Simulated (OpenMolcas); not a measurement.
**A workflow on C**

Wanted: a series of 9 runs (ROHF/def2-SVP, CASSCF(4,4)/def2-SVP, CASPT2(4,4)/def2-SVP, CASPT2[IPEA 0](4,4)/def2-SVP, SC-NEVPT2(4,4)/def2-SVP, PC-NEVPT2(4,4)/def2-SVP, MC-PDFT[tPBE](4,4)/def2-SVP, MC-PDFT[ftPBE](4,4)/def2-SVP, and more) of C. 

The calculation is run with OpenMolcas 26.06.

52 further runs of the same task are left out: 52 set aside as unsound or not needed.

**1. A single-point energy at ROHF/def2-SVP (run 1)**

step1.input

```
&gateway
 baslib=$CurrDir
 coord
 1
 angstrom
 C        0.000000       0.000000       0.000000
 basis=def2-SVP
 group=NoSym

&seward

&scf
 uhf
 spin=3
 prorbitals=1 1

&rasscf
 fileorb=$Project.UnaOrb
 spin=3
 nactel=2 0 0
 inactive=2
 ras2=2
 outorbitals=Canonical
 orblisting=NoCore
```

The basis set def2-SVP is read from a file made from the Basis Set Exchange's data (not shown).

Command:

```
$ export MOLCAS_MEM=1860
$ pymolcas step1.input > step1.log
```

What it wrote:

```text
--- Start Module: gateway ---
[...]
--- Stop Module: gateway /rc=_RC_ALL_IS_WELL_ ---
[...]
      Basis functions           14
[...]
--- Start Module: scf ---
[...]
       Convergence after  19 Iterations
[...]
::    Total SCF energy                                -37.6452298613
[...]
      Total spin, S                                     1.0021931278
[...]
--- Stop Module: scf /rc=_RC_ALL_IS_WELL_ ---
[...]
--- Start Module: rasscf ---
[...]
      Number of active orbitals                  2
[...]
      Spin quantum number                      1.0
[...]
      Active orbitals                            2
[...]
      Number of CSFs                             1
[...]
      Number of root(s) required                 1
[...]
      Convergence after  7 iterations
[...]
      printout of CI-coefficients larger than  0.05 for root  1
      energy=     -37.641164
      conf/sym  11     Coeff  Weight
             1  uu   1.00000 1.00000
      Natural orbitals and occupation numbers for root  1
      sym 1:   1.000000   1.000000
      ************************************************************************************************************************
      *                                                    Final results                                                     *
[...]
::    RASSCF root number  1 Total energy:    -37.64116365
[...]
      Total electronic charge=    6.000000
      Total            charge=   -0.000000
[...]
      Dipole Moment (debye):
      Origin of the operator (angstrom)=    0.0000    0.0000    0.0000
                   X= -2.6388E-14               Y= -1.7548E-14               Z=  4.8226E-14           Total=  5.7707E-14
      Quadrupole Moment (debye*angstrom):
[...]
--- Stop Module: rasscf /rc=_RC_ALL_IS_WELL_ ---
[...]
```

Wall time 6.9 s (1 thread of AMD EPYC (Zen 3), shared host); peak memory 0.37 GiB.

**2. The C atom: the energy at CASSCF(4,4)/def2-SVP (run 2)**

step2.input

```
>>> EXPORT MOLCAS_PRINT=2

&GATEWAY
  BASLIB=$CurrDir
  COORD
  1
  angstrom
  C        0.000000       0.000000       0.000000
  BASIS=def2-SVP
  GROUP=NoSym

&SEWARD

&RASSCF
  FILEORB=$CurrDir/step1.RasOrb
  SPIN=3
  NACTEL=4 0 0
  INACTIVE=1
  RAS2=4
  ORBLISTING=NoCore
```

The basis set def2-SVP is read from a file made from the Basis Set Exchange's data (not shown).

Run the same way, it converges to -37.66003 Eh (log not shown).

Runs 3 to 4 aren't shown in full; the table further down has their settings and results.

**3. The C atom: a single-point energy at SC-NEVPT2(4,4)/def2-SVP (run 5)**

step5.inp

```
&GATEWAY
 BasLib = $CurrDir
 Coord
 1
 angstrom
 C        0.000000       0.000000       0.000000
 Basis = def2-SVP
 Group = NoSym

&SEWARD

&RASSCF
 FileOrb = $CurrDir/step2.RasOrb
 Spin = 3
 Nactel = 4 0 0
 Inactive = 1
 Ras2 = 4
 OrbListing = NoCore

&CASPT2
 SC-NEVPT2
 Frozen = 1
```

The basis set def2-SVP is read from a file made from the Basis Set Exchange's data (not shown).

Run the same way, it converges to -37.70307 Eh (log not shown).

Runs 6 to 8 aren't shown in full; the table further down has their settings and results.

**4. The C atom: the energy at MRCI(4,4)/def2-SVP (run 9)**

step9.inp

```
* C MRCI
&GATEWAY
BasLib = $CurrDir
Coord
1
angstrom
C        0.000000       0.000000       0.000000
Basis = def2-SVP
Group = NoSym
&SEWARD
&RASSCF
FileOrb = $CurrDir/step2.RasOrb
Spin = 3
Nactel = 4 0 0
Inactive = 1
Ras2 = 4
OrbListing = NoCore
&MOTRA
LumOrb
Frozen = 1
&GUGA
Electrons = 4
Spin = 3
Inactive = 0
Active = 4
CIAll = 1
&MRCI
SDCI
```

The basis set def2-SVP is read from a file made from the Basis Set Exchange's data (not shown).

Command:

```
$ export MOLCAS_MEM=1860
$ pymolcas step9.inp > step9.log
```

What it wrote:

```text
--- Start Module: gateway ---
[...]
--- Stop Module: gateway /rc=_RC_ALL_IS_WELL_ ---
[...]
      Basis functions           14
[...]
      Number of active orbitals                  4
[...]
      Spin quantum number                      1.0
[...]
      Active orbitals                            4
[...]
      Number of CSFs                            15
[...]
      Number of root(s) required                 1
[...]
      Convergence after  4 iterations
[...]
      printout of CI-coefficients larger than  0.05 for root  1
      energy=     -37.660035
      conf/sym  1111     Coeff  Weight
             1  2uu0  -0.98803 0.97621
            15  0uu2   0.15424 0.02379
      Natural orbitals and occupation numbers for root  1
      sym 1:   1.952419   1.000000   1.000000   0.047581
      ************************************************************************************************************************
      *                                                    Final results                                                     *
[...]
::    RASSCF root number  1 Total energy:    -37.66003454
[...]
      Dipole Moment (debye):
      Origin of the operator (angstrom)=    0.0000    0.0000    0.0000
                   X= -3.0289E-15               Y=  2.1001E-15               Z= -1.5038E-14           Total=  1.5483E-14
      Quadrupole Moment (debye*angstrom):
[...]
--- Start Module: guga ---
[...]
--- Start Module: mrci ---
[...]
       (But an ACPF correction will be computed)
       USE THE DEFAULT ACPF G-VALUE GFAC=  0.50000000000000000
[...]
                      CI ENERGY:   -37.71537334
[...]
                ACPF CORRECTION:    -0.00069641
[...]
      Total electronic charge=    6.000000
      Total            charge=   -0.000000
[...]
     ACPF CORRECTION:     -0.00069641
[...]
  CI State   1     Total energy:    -37.71537334     QDav:     -0.00141057     QACPF:     -0.00069641
[...]
```

Wall time 5.1 s (1 thread of AMD EPYC (Zen 3), shared host); peak memory 0.37 GiB.

**5. The series**

| run | level | active rule | inactive | energy (Eh) | dipole moment (D) of the reference | wall time |
| --- | --- | --- | --- | --- | --- | --- |
| 1 | ROHF/def2-SVP | – | – | -37.641164 | 0.00 | 6.9 s |
| 2 | CASSCF(4,4)/def2-SVP | full valence | 1 | -37.660035 | 0.00 | 4.8 s |
| 3 | CASPT2(4,4)/def2-SVP | full valence | 1 | -37.704552 | 0.00 | 4.8 s |
| 4 | CASPT2[IPEA 0](4,4)/def2-SVP | full valence | 1 | -37.708875 | 0.00 | 5.1 s |
| 5 | SC-NEVPT2(4,4)/def2-SVP | full valence | 1 | -37.703074 | 0.00 | 4.8 s |
| 6 | PC-NEVPT2(4,4)/def2-SVP | full valence | 1 | -37.703142 | 0.00 | 5.4 s |
| 7 | MC-PDFT[tPBE](4,4)/def2-SVP | full valence | 1 | -37.751250 | 0.00 | 5.7 s |
| 8 | MC-PDFT[ftPBE](4,4)/def2-SVP | full valence | 1 | -37.762509 | 0.00 | 5.4 s |
| 9 | MRCI(4,4)/def2-SVP | full valence | 1 | -37.715373 | 0.00 | 5.1 s |

**6. Results**

```
                                     quantity         value
                  C atom, run 9: total energy  -37.71537 Eh
C atom, run 9: dipole moment (CASSCF density)        0.00 D
```

**Reading.** Below the ROHF energy at the same shape and in the same basis (def2-SVP): CASSCF(4,4) -18.9 mEh; CASPT2(4,4) -63.4 mEh; CASPT2[IPEA 0](4,4) -67.7 mEh; SC-NEVPT2(4,4) -61.9 mEh; PC-NEVPT2(4,4) -62.0 mEh; MRCI(4,4) -74.2 mEh. Active-space methods hold only the correlation inside their space unless a perturbation or CI step follows. All runs together took 48 s, the longest 6.9 s.
